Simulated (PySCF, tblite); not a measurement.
# C6H11N: changes of charge, part 2 of 3

tblite 0.8.0 and PySCF 2.14.0. Atoms count from 0. Earlier steps stand in the parts before.

## 8. Harmonic vibrations with GFN2-xTB

Job settings and geometry (Å):

```
{"job": {"kind": "ir", "xc": "GFN2-xTB", "basis": "xTB"}, "charge": 1, "multiplicity": 2}
C     -3.038698     0.889747    -0.549693
C     -2.102368     0.164614     0.319012
C     -0.897937    -0.292378    -0.072653
C     -0.013206    -1.120899     0.777578
C      1.406553    -0.608277     0.810145
N      1.997012    -0.145029    -0.169130
C      3.241773     0.393992    -0.479885
H     -3.272784     1.860065    -0.103602
H     -3.994100     0.361473    -0.595199
H     -2.652200     1.029275    -1.555265
H     -2.436590    -0.016099     1.333919
H     -0.519012    -0.060882    -1.060255
H     -0.406447    -1.213642     1.790742
H      0.061371    -2.132618     0.357058
H      1.871758    -0.715804     1.798756
H      3.911409     0.465094     0.387600
H      3.707743    -0.226643    -1.248199
H      3.094578     1.394118    -0.895002
```

Standard output:

```text
mode    cm-1     km/mol
  1      59.5      1.86
  2      73.9      6.37
  3     110.7      0.94
  4     131.3      6.88
  5     172.6      4.90
  6     211.3     13.13
  7     224.0     22.37
  8     256.3      5.43
  9     304.0     30.88
 10     469.5      4.42
 11     548.3     21.19
 12     742.1      8.21
 13     753.2     11.10
 14     873.1     29.17
 15     898.4     67.12
 16     921.5      1.82
 17     957.0     74.68
 18     961.1     45.02
 19    1052.1    100.92
 20    1057.1      4.92
 21    1080.3     18.41
 22    1112.3    149.87
 23    1130.8     76.52
 24    1157.6     65.46
 25    1209.5     37.96
 26    1228.9      4.36
 27    1265.2     23.93
 28    1299.7      1.96
 29    1352.1    406.03
 30    1363.8     38.41
 31    1369.0     42.95
 32    1389.7     18.16
 33    1391.1     37.33
 34    1398.3     34.93
 35    1436.3    105.25
 36    1601.5    438.39
 37    1831.5      3.01
 38    2825.4      5.57
 39    2895.6      7.91
 40    2900.9      7.54
 41    2954.9      4.70
 42    2978.4      6.71
 43    2987.3     70.14
 44    2993.8     27.55
 45    3005.9      0.89
 46    3046.0      6.81
 47    3060.2      0.84
 48    3068.6     16.97
ZPE 395.437  H(298)-E 422.950  G(298)-E 304.878 kJ/mol  S 396.02 J/(mol K)
```

The strongest bands and the atoms that carry them (share of the mass-weighted mode):

| cm⁻¹ | km/mol | atoms |
| --- | --- | --- |
| 957 | 74.7 | H7 31 %, C0 15 %, H9 14 %, H10 10 % |
| 1052 | 100.9 | H15 30 %, C6 16 %, H17 14 %, H14 12 % |
| 1112 | 149.9 | C2 22 %, C3 19 %, H14 17 % |
| 1131 | 76.5 | C6 22 %, N5 19 %, C4 18 %, C3 13 % |
| 1352 | 406.0 | H8 39 %, H7 36 %, C0 15 % |
| 1436 | 105.2 | H9 33 %, H8 28 %, H7 22 %, C0 10 % |
| 1602 | 438.4 | C1 48 %, C2 42 % |
| 2987 | 70.1 | H8 62 %, H7 32 % |

## 9. Geometry optimisation at PBE0-D3(BJ)/def2-SVP

This step treats C6H11N+ (doublet), labelled `C[CH][CH+]C/C=N/C` (the label fixes atoms and charge, not where charge and spin sit).

Settings changed since step 8:

```diff
@@ -1,2 +1,2 @@
-{"job": {"kind": "ir", "xc": "GFN2-xTB", "basis": "xTB"}, "charge": 1, "multiplicity": 2}
+{"job": {"xc": "PBE0", "basis": "def2-SVP", "d3": "d3bj", "grid": 1, "kind": "geom"}, "charge": 1, "multiplicity": 2}
 C     -3.038698     0.889747    -0.549693
```

Standard output:

```text
step   0  E = -289.11234420  max force = 0.014946
step   1  E = -289.11569162  max force = 0.005334
step   2  E = -289.11596402  max force = 0.001780
step   3  E = -289.11609206  max force = 0.000877
step   4  E = -289.11611451  max force = 0.000485
step   5  E = -289.11613372  max force = 0.000530
step   6  E = -289.11616159  max force = 0.000837
step   7  E = -289.11615202  max force = 0.003298
step   8  E = -289.11621889  max force = 0.000828
step   9  E = -289.11623900  max force = 0.000414
step  10  E = -289.11628956  max force = 0.000687
step  11  E = -289.11630185  max force = 0.000240
optimisation converged
```

Wall time 5.2 min (1 thread of Intel Xeon at 2.70GHz, shared host); peak memory 0.61 GiB.

Relaxation path:

| step | energy from step 0 (eV) | largest force component (eV/Å) |
| --- | --- | --- |
| 0 | 0.0000 | 0.7686 |
| 1 | -0.0911 | 0.2743 |
| 2 | -0.0985 | 0.0915 |
| 3 | -0.1020 | 0.0451 |
| 4 | -0.1026 | 0.0249 |
| 5 | -0.1031 | 0.0273 |
| 6 | -0.1039 | 0.0430 |
| 7 | -0.1036 | 0.1696 |
| 8 | -0.1054 | 0.0426 |
| 9 | -0.1060 | 0.0213 |
| 10 | -0.1074 | 0.0353 |
| 11 | -0.1077 | 0.0123 |

Distances of close pairs at the start and the end, largest changes first:

| bond | before (Å) | after (Å) | change (Å) |
| --- | --- | --- | --- |
| C4–H14 | 1.098 | 1.113 | +0.016 |
| C0–C1 | 1.469 | 1.484 | +0.015 |
| C1–H10 | 1.084 | 1.099 | +0.015 |
| C2–H11 | 1.083 | 1.097 | +0.014 |
| C3–H13 | 1.098 | 1.111 | +0.013 |
| C0–H9 | 1.086 | 1.098 | +0.012 |
| C6–H15 | 1.098 | 1.109 | +0.011 |
| C3–H12 | 1.091 | 1.102 | +0.011 |

The end geometry stands in the next job.

| at the end point | value |
| --- | --- |
| point group (found at 0.08 Å tolerance) | C1 |
| rotational constants (GHz, main isotopes) | 5.460, 1.097, 0.953 |
| ⟨S²⟩ | 0.759 |

## 10. Single point (C₆H₁₁N): CAM-B3LYP-D3(BJ)/ma-def2-SVP

Geometry: PBE0-D3(BJ)/def2-SVP, that of another charge or spin state.

Job settings and geometry (Å):

```
{"job": {"kind": "sp", "xc": "CAM-B3LYP", "basis": "ma-def2-SVP", "d3": "d3bj", "grid": 2}, "charge": 0, "multiplicity": 1}
C     -2.998008     0.799006    -0.670271
C     -2.043351     0.088260     0.215884
C     -0.879582    -0.455424    -0.173377
C     -0.005741    -1.227330     0.744905
C      1.429375    -0.750808     0.889741
N      2.043486    -0.002318     0.122765
C      3.139055     0.748093    -0.319128
H     -3.193434     1.815718    -0.290877
H     -3.972889     0.283799    -0.671915
H     -2.638338     0.867941    -1.705924
H     -2.335270    -0.007210     1.270729
H     -0.557033    -0.364942    -1.217972
H     -0.420976    -1.297242     1.763023
H      0.134291    -2.276685     0.408666
H      1.981120    -1.163510     1.764314
H      3.940027     0.715025     0.447845
H      3.521563     0.339176    -1.266331
H      2.836473     1.799380    -0.454009
```

Standard output:

```text
coarse grid: 14400 points
cycle   1  E = -289.4759982918  dE =  8.616e-01  |g| = 3.931e-01  |ddm| = 4.917e+00
cycle   2  E = -289.4681437540  dE =  7.855e-03  |g| = 4.810e-01  |ddm| = 1.327e+00
cycle   3  E = -289.5174764465  dE = -4.933e-02  |g| = 6.830e-02  |ddm| = 8.306e-01
cycle   4  E = -289.5184102957  dE = -9.338e-04  |g| = 3.195e-02  |ddm| = 1.140e-01
cycle   5  E = -289.5186761814  dE = -2.659e-04  |g| = 3.800e-03  |ddm| = 5.040e-02
cycle   6  E = -289.5186794797  dE = -3.298e-06  |g| = 2.433e-03  |ddm| = 9.972e-03
final grid: 137336 points
cycle   7  E = -289.5749514929  dE = -2.941e-05  |g| = 4.196e-03  |ddm| = 4.999e-02
cycle   8  E = -289.5749502720  dE =  1.221e-06  |g| = 4.825e-03  |ddm| = 1.369e-02
cycle   9  E = -289.5749561553  dE = -5.883e-06  |g| = 5.335e-04  |ddm| = 6.625e-03
cycle  10  E = -289.5749562254  dE = -7.013e-08  |g| = 1.309e-04  |ddm| = 7.581e-04
cycle  11  E = -289.5749562300  dE = -4.607e-09  |g| = 4.490e-05  |ddm| = 3.144e-04
converged SCF energy = -289.5749562300
```

It took 23 s on 1 thread of Intel Xeon at 2.70GHz, shared host; peak memory 0.68 GiB.

## 11. Single point (C₆H₁₁N+ (doublet), C[CH][CH+]C/C=N/C): CAM-B3LYP-D3(BJ)/ma-def2-SVP

Geometry: PBE0-D3(BJ)/def2-SVP.

Settings changed since step 10:

```diff
@@ -1,2 +1,2 @@
-{"job": {"kind": "sp", "xc": "CAM-B3LYP", "basis": "ma-def2-SVP", "d3": "d3bj", "grid": 2}, "charge": 0, "multiplicity": 1}
+{"job": {"kind": "sp", "xc": "CAM-B3LYP", "basis": "ma-def2-SVP", "d3": "d3bj", "grid": 2}, "charge": 1, "multiplicity": 2}
 C     -2.998008     0.799006    -0.670271
```

Standard output:

```text
final grid: 137336 points
cycle   1  E = -289.1154397334  dE =  1.057e-01  |g| = 6.058e-01  |ddm| = 1.230e+00
cycle   2  E = -288.8544430417  dE =  2.610e-01  |g| = 9.333e-01  |ddm| = 1.685e+00
cycle   3  E = -289.2868239381  dE = -4.324e-01  |g| = 7.986e-02  |ddm| = 1.148e+00
cycle   4  E = -289.2902348621  dE = -3.411e-03  |g| = 4.883e-02  |ddm| = 2.115e-01
cycle   5  E = -289.2922100370  dE = -1.975e-03  |g| = 2.237e-02  |ddm| = 8.449e-02
cycle   6  E = -289.2930073125  dE = -7.973e-04  |g| = 1.536e-02  |ddm| = 6.167e-02
cycle   7  E = -289.2937806788  dE = -7.734e-04  |g| = 7.114e-03  |ddm| = 8.692e-02
cycle   8  E = -289.2940427688  dE = -2.621e-04  |g| = 3.236e-03  |ddm| = 5.372e-02
cycle   9  E = -289.2941204312  dE = -7.766e-05  |g| = 1.356e-03  |ddm| = 3.557e-02
cycle  10  E = -289.2941276047  dE = -7.174e-06  |g| = 1.198e-03  |ddm| = 8.979e-03
cycle  11  E = -289.2941302687  dE = -2.664e-06  |g| = 5.558e-04  |ddm| = 8.792e-03
cycle  12  E = -289.2941308397  dE = -5.710e-07  |g| = 2.912e-04  |ddm| = 2.207e-03
cycle  13  E = -289.2941310971  dE = -2.574e-07  |g| = 2.174e-04  |ddm| = 1.201e-03
cycle  14  E = -289.2941312096  dE = -1.125e-07  |g| = 1.065e-04  |ddm| = 1.354e-03
cycle  15  E = -289.2941312324  dE = -2.285e-08  |g| = 3.771e-05  |ddm| = 6.099e-04
cycle  16  E = -289.2941312360  dE = -3.577e-09  |g| = 1.934e-05  |ddm| = 1.657e-04
converged SCF energy = -289.2941312360
```

It took 82 s on 1 thread of Intel Xeon at 2.70GHz, shared host; peak memory 0.82 GiB.

## 12. Single point (C6H11N− (doublet)): CAM-B3LYP-D3(BJ)/ma-def2-SVP

Geometry: PBE0-D3(BJ)/def2-SVP, that of another charge or spin state.

Job settings and geometry (Å):

```
{"job": {"kind": "sp", "xc": "CAM-B3LYP", "basis": "ma-def2-SVP", "d3": "d3bj", "grid": 2}, "charge": -1, "multiplicity": 2}
C     -3.257888     0.922351    -0.160778
C     -2.155082     0.080944     0.389093
C     -1.057236    -0.287205    -0.278121
C      0.054508    -1.123085     0.283218
C      1.339224    -0.351333     0.365574
N      2.367260    -0.670806    -0.296595
C      3.547731     0.133743    -0.167923
H     -3.399852     1.836353     0.440110
H     -4.219998     0.383428    -0.139778
H     -3.058329     1.224232    -1.199511
H     -2.272518    -0.262775     1.426044
H     -0.924666     0.051332    -1.314240
H     -0.221559    -1.472652     1.293119
H      0.242466    -2.006845    -0.347197
H      1.325407     0.540244     1.031488
H      3.439399     0.994373     0.523261
H      4.384483    -0.493635     0.180842
H      3.843022     0.514808    -1.159367
```

Standard output:

```text
final grid: 137336 points
cycle   1  E = -289.5261292879  dE =  1.169e-02  |g| = 2.490e-01  |ddm| = 4.503e+01
cycle   2  E = -289.4892756296  dE =  3.685e-02  |g| = 3.664e-01  |ddm| = 3.999e+01
cycle   3  E = -289.5606446249  dE = -7.137e-02  |g| = 3.712e-02  |ddm| = 2.102e+01
cycle   4  E = -289.5614049027  dE = -7.603e-04  |g| = 7.479e-03  |ddm| = 1.388e+00
cycle   5  E = -289.5614666344  dE = -6.173e-05  |g| = 3.388e-03  |ddm| = 1.188e+00
cycle   6  E = -289.5614844062  dE = -1.777e-05  |g| = 1.944e-03  |ddm| = 6.634e-01
cycle   7  E = -289.5615048092  dE = -2.040e-05  |g| = 1.257e-03  |ddm| = 1.287e+00
cycle   8  E = -289.5615144888  dE = -9.680e-06  |g| = 9.682e-04  |ddm| = 1.071e+00
cycle   9  E = -289.5615234435  dE = -8.955e-06  |g| = 8.458e-04  |ddm| = 1.496e+00
cycle  10  E = -289.5615284397  dE = -4.996e-06  |g| = 7.021e-04  |ddm| = 1.154e+00
cycle  11  E = -289.5615326453  dE = -4.206e-06  |g| = 4.942e-04  |ddm| = 1.170e+00
cycle  12  E = -289.5615375469  dE = -4.902e-06  |g| = 5.110e-04  |ddm| = 1.815e+00
cycle  13  E = -289.5615434171  dE = -5.870e-06  |g| = 2.883e-04  |ddm| = 3.364e+00
cycle  14  E = -289.5615450692  dE = -1.652e-06  |g| = 1.466e-04  |ddm| = 1.906e+00
cycle  15  E = -289.5615455279  dE = -4.587e-07  |g| = 1.027e-04  |ddm| = 9.207e-01
cycle  16  E = -289.5615457256  dE = -1.977e-07  |g| = 6.371e-05  |ddm| = 5.902e-01
cycle  17  E = -289.5615458164  dE = -9.084e-08  |g| = 4.222e-05  |ddm| = 6.134e-01
cycle  18  E = -289.5615458540  dE = -3.752e-08  |g| = 3.026e-05  |ddm| = 1.223e-01
cycle  19  E = -289.5615458734  dE = -1.946e-08  |g| = 1.921e-05  |ddm| = 7.698e-02
cycle  20  E = -289.5615458783  dE = -4.890e-09  |g| = 1.507e-05  |ddm| = 3.657e-02
converged SCF energy = -289.5615458783
```

It took 84 s on 1 thread of Intel Xeon at 2.70GHz, shared host; peak memory 0.83 GiB.

## 13. Changes of charge: CAM-B3LYP-D3(BJ)/ma-def2-SVP

This step combines the energies above: geometries from PBE0-D3(BJ)/def2-SVP, zero-point and thermal terms from GFN2-xTB.

Settings changed since step 12:

```diff
@@ -1,2 +1,2 @@
-{"job": {"kind": "sp", "xc": "CAM-B3LYP", "basis": "ma-def2-SVP", "d3": "d3bj", "grid": 2}, "charge": -1, "multiplicity": 2}
+{"job": {"kind": "rx", "dirs": [1, -1], "geom": {"xc": "PBE0", "basis": "def2-SVP", "d3": "d3bj", "grid": 1}, "level": {"xc": "CAM-B3LYP", "basis": "ma-def2-SVP", "d3": "d3bj"}}, "charge": 0, "multiplicity": 1}
 C     -3.257888     0.922351    -0.160778
```

Output (the driver's rows laid out field by field):

```text
ionisation and electron attachment, CAM-B3LYP-D3(BJ)/ma-def2-SVP // PBE0-D3(BJ)/def2-SVP

row 1
  change                  oxidation
  charge                  1
  multiplicity            2
  vertical_ev             9.1445
  vertical_s2             0.761
  formula                 C6H11N
  smiles                  C[CH][CH+]C/C=N/C
  kept                    yes
  pieces                  1
  point_group             C1
  adiabatic_electronic_ev 8.5354
  adiabatic_ev            8.4383
  free_energy_ev          8.4049
  s2                      0.76
  bonds_moved             5 6 1.434 1.4; 4 5 1.264 1.235; 3 4 1.501 1.519; 2 3 1.5 1.484
  spin_on                 5 N 0.828; 14 H 0.108; 4 C -0.107
  charge_moved            5 N 0.367; 14 H 0.129; 15 H 0.112
  vertical_back_ev        7.6416
  relaxation_parent_ev    0.8937
  relaxation_ion_ev       0.6091
  reorganisation_ev       1.5028

row 2
  change                  reduction
  charge                  -1
  multiplicity            2
  vertical_ev             -1.2587
  vertical_s2             0.755
  unbound                 yes
```

It took 13 min on 1 thread of Intel Xeon at 2.70GHz, shared host; peak memory 0.83 GiB.

Energy taken up on oxidation, or given off on reduction (eV; adiabatic with zero-point energy):

| change | product | vertical | adiabatic | free energy | reorganisation | ⟨S²⟩ |
| --- | --- | --- | --- | --- | --- | --- |
| oxidation (multiplicity 2) | C[CH][CH+]C/C=N/C | 9.14 | 8.44 | 8.40 | 1.50 | 0.76 |
| reduction (multiplicity 2) | – | -1.26 | – | – | – | – |

On oxidation to multiplicity 2 charge changes most on N5 (+0.37 e), H14 (+0.13 e), H15 (+0.11 e); the spin sits on N5 (0.83), H14 (0.11), C4 (-0.11); the bond N5–C6 goes from 1.434 to 1.400 Å.

## 14. Single point (C6H11N): CAM-B3LYP-D3(BJ)/def2-SVP

Geometry: PBE0-D3(BJ)/def2-SVP.

Settings changed since step 13:

```diff
@@ -1,2 +1,2 @@
-{"job": {"kind": "rx", "dirs": [1, -1], "geom": {"xc": "PBE0", "basis": "def2-SVP", "d3": "d3bj", "grid": 1}, "level": {"xc": "CAM-B3LYP", "basis": "ma-def2-SVP", "d3": "d3bj"}}, "charge": 0, "multiplicity": 1}
+{"job": {"kind": "sp", "xc": "CAM-B3LYP", "basis": "def2-SVP", "d3": "d3bj", "grid": 2}, "charge": 0, "multiplicity": 1}
 C     -3.257888     0.922351    -0.160778
```

Standard output:

```text
coarse grid: 14400 points
cycle   1  E = -289.5018564337  dE =  7.638e-01  |g| = 3.685e-01  |ddm| = 4.203e+00
cycle   2  E = -289.5003825294  dE =  1.474e-03  |g| = 4.288e-01  |ddm| = 8.510e-01
cycle   3  E = -289.5395152166  dE = -3.913e-02  |g| = 7.257e-02  |ddm| = 4.520e-01
cycle   4  E = -289.5406162800  dE = -1.101e-03  |g| = 3.002e-02  |ddm| = 8.730e-02
cycle   5  E = -289.5408466956  dE = -2.304e-04  |g| = 5.026e-03  |ddm| = 3.585e-02
cycle   6  E = -289.5408522115  dE = -5.516e-06  |g| = 2.564e-03  |ddm| = 7.551e-03
final grid: 137336 points
cycle   7  E = -289.5980165210  dE = -2.932e-05  |g| = 4.237e-03  |ddm| = 2.142e-02
cycle   8  E = -289.5980153522  dE =  1.169e-06  |g| = 4.823e-03  |ddm| = 8.915e-03
cycle   9  E = -289.5980211458  dE = -5.794e-06  |g| = 5.507e-04  |ddm| = 4.531e-03
cycle  10  E = -289.5980212186  dE = -7.281e-08  |g| = 1.389e-04  |ddm| = 6.059e-04
cycle  11  E = -289.5980212225  dE = -3.849e-09  |g| = 7.615e-05  |ddm| = 2.130e-04
converged SCF energy = -289.5980212225
```

Run time: 14 s. Hardware: 1 thread of Intel Xeon at 2.70GHz, shared host; peak memory 0.64 GiB.

Energy -289.598021 Eh. This run belongs to a set with a faulty input, which the set's summary names.

## 15. Single point (C₆H₁₁N+ (quartet)): CAM-B3LYP-D3(BJ)/def2-SVP

Geometry: PBE0-D3(BJ)/def2-SVP, that of another charge or spin state.

Settings changed since step 14:

```diff
@@ -1,2 +1,2 @@
-{"job": {"kind": "sp", "xc": "CAM-B3LYP", "basis": "def2-SVP", "d3": "d3bj", "grid": 2}, "charge": 0, "multiplicity": 1}
+{"job": {"kind": "sp", "xc": "CAM-B3LYP", "basis": "def2-SVP", "d3": "d3bj", "grid": 2}, "charge": 1, "multiplicity": 4}
 C     -3.257888     0.922351    -0.160778
```

Standard output:

```text
coarse grid: 14400 points
cycle   1  E = -289.0323206923  dE =  1.233e+00  |g| = 1.908e-01  |ddm| = 3.082e+00
cycle   2  E = -289.0601428482  dE = -2.782e-02  |g| = 9.841e-02  |ddm| = 5.162e-01
cycle   3  E = -289.0659281671  dE = -5.785e-03  |g| = 4.783e-02  |ddm| = 1.509e-01
cycle   4  E = -289.0676327028  dE = -1.705e-03  |g| = 2.121e-02  |ddm| = 9.097e-02
cycle   5  E = -289.0679721081  dE = -3.394e-04  |g| = 8.871e-03  |ddm| = 3.672e-02
cycle   6  E = -289.0681107397  dE = -1.386e-04  |g| = 4.546e-03  |ddm| = 2.766e-02
cycle   7  E = -289.0681416177  dE = -3.088e-05  |g| = 2.228e-03  |ddm| = 1.141e-02
cycle   8  E = -289.0681541230  dE = -1.251e-05  |g| = 1.655e-03  |ddm| = 9.182e-03
cycle   9  E = -289.0681634483  dE = -9.325e-06  |g| = 1.129e-03  |ddm| = 9.705e-03
final grid: 137336 points
cycle  10  E = -289.1246015701  dE = -3.482e-05  |g| = 2.319e-03  |ddm| = 1.625e-02
cycle  11  E = -289.1246040521  dE = -2.482e-06  |g| = 2.376e-03  |ddm| = 7.042e-03
cycle  12  E = -289.1246072782  dE = -3.226e-06  |g| = 5.581e-04  |ddm| = 2.775e-03
cycle  13  E = -289.1246082245  dE = -9.464e-07  |g| = 6.439e-04  |ddm| = 2.354e-03
cycle  14  E = -289.1246095614  dE = -1.337e-06  |g| = 3.976e-04  |ddm| = 2.732e-03
cycle  15  E = -289.1246111649  dE = -1.603e-06  |g| = 2.399e-04  |ddm| = 4.919e-03
cycle  16  E = -289.1246117235  dE = -5.587e-07  |g| = 1.253e-04  |ddm| = 2.953e-03
cycle  17  E = -289.1246119145  dE = -1.910e-07  |g| = 1.132e-04  |ddm| = 1.535e-03
cycle  18  E = -289.1246119942  dE = -7.972e-08  |g| = 8.162e-05  |ddm| = 7.955e-04
cycle  19  E = -289.1246120388  dE = -4.460e-08  |g| = 5.510e-05  |ddm| = 6.536e-04
cycle  20  E = -289.1246120635  dE = -2.471e-08  |g| = 2.331e-05  |ddm| = 7.178e-04
cycle  21  E = -289.1246120675  dE = -3.966e-09  |g| = 7.275e-06  |ddm| = 3.617e-04
converged SCF energy = -289.1246120675
```

Run time: 42 s. Hardware: 1 thread of Intel Xeon at 2.70GHz, shared host; peak memory 0.65 GiB.

Energy -289.124612 Eh. This run belongs to a set with a faulty input, which the set's summary names.

## 16. Single point (C6H11N): CAM-B3LYP-D3(BJ)/def2-SVP

Geometry: PBE0-D3(BJ)/def2-SVP, that of another charge or spin state.

Job settings and geometry (Å):

```
{"job": {"kind": "sp", "xc": "CAM-B3LYP", "basis": "def2-SVP", "d3": "d3bj", "grid": 2}, "charge": 0, "multiplicity": 1}
C     -2.998008     0.799006    -0.670271
C     -2.043351     0.088260     0.215884
C     -0.879582    -0.455424    -0.173377
C     -0.005741    -1.227330     0.744905
C      1.429375    -0.750808     0.889741
N      2.043486    -0.002318     0.122765
C      3.139055     0.748093    -0.319128
H     -3.193434     1.815718    -0.290877
H     -3.972889     0.283799    -0.671915
H     -2.638338     0.867941    -1.705924
H     -2.335270    -0.007210     1.270729
H     -0.557033    -0.364942    -1.217972
H     -0.420976    -1.297242     1.763023
H      0.134291    -2.276685     0.408666
H      1.981120    -1.163510     1.764314
H      3.940027     0.715025     0.447845
H      3.521563     0.339176    -1.266331
H      2.836473     1.799380    -0.454009
```

Standard output:

```text
coarse grid: 14400 points
cycle   1  E = -289.4648588890  dE =  8.657e-01  |g| = 4.027e-01  |ddm| = 4.318e+00
cycle   2  E = -289.4577659648  dE =  7.093e-03  |g| = 4.848e-01  |ddm| = 1.214e+00
cycle   3  E = -289.5076549134  dE = -4.989e-02  |g| = 7.034e-02  |ddm| = 7.394e-01
cycle   4  E = -289.5086614543  dE = -1.007e-03  |g| = 3.138e-02  |ddm| = 9.501e-02
cycle   5  E = -289.5089157633  dE = -2.543e-04  |g| = 4.031e-03  |ddm| = 4.199e-02
cycle   6  E = -289.5089191374  dE = -3.374e-06  |g| = 2.501e-03  |ddm| = 8.570e-03
final grid: 137336 points
cycle   7  E = -289.5652065330  dE = -2.854e-05  |g| = 4.210e-03  |ddm| = 2.132e-02
cycle   8  E = -289.5652052060  dE =  1.327e-06  |g| = 4.878e-03  |ddm| = 9.553e-03
cycle   9  E = -289.5652111779  dE = -5.972e-06  |g| = 5.384e-04  |ddm| = 4.728e-03
cycle  10  E = -289.5652112490  dE = -7.110e-08  |g| = 1.280e-04  |ddm| = 6.368e-04
cycle  11  E = -289.5652112529  dE = -3.933e-09  |g| = 5.535e-05  |ddm| = 2.649e-04
converged SCF energy = -289.5652112529
```

Run time: 14 s. Hardware: 1 thread of Intel Xeon at 2.70GHz, shared host; peak memory 0.64 GiB.

Energy -289.565211 Eh. This run belongs to a set with a faulty input, which the set's summary names.

(Part 2 of 3 ends here.)
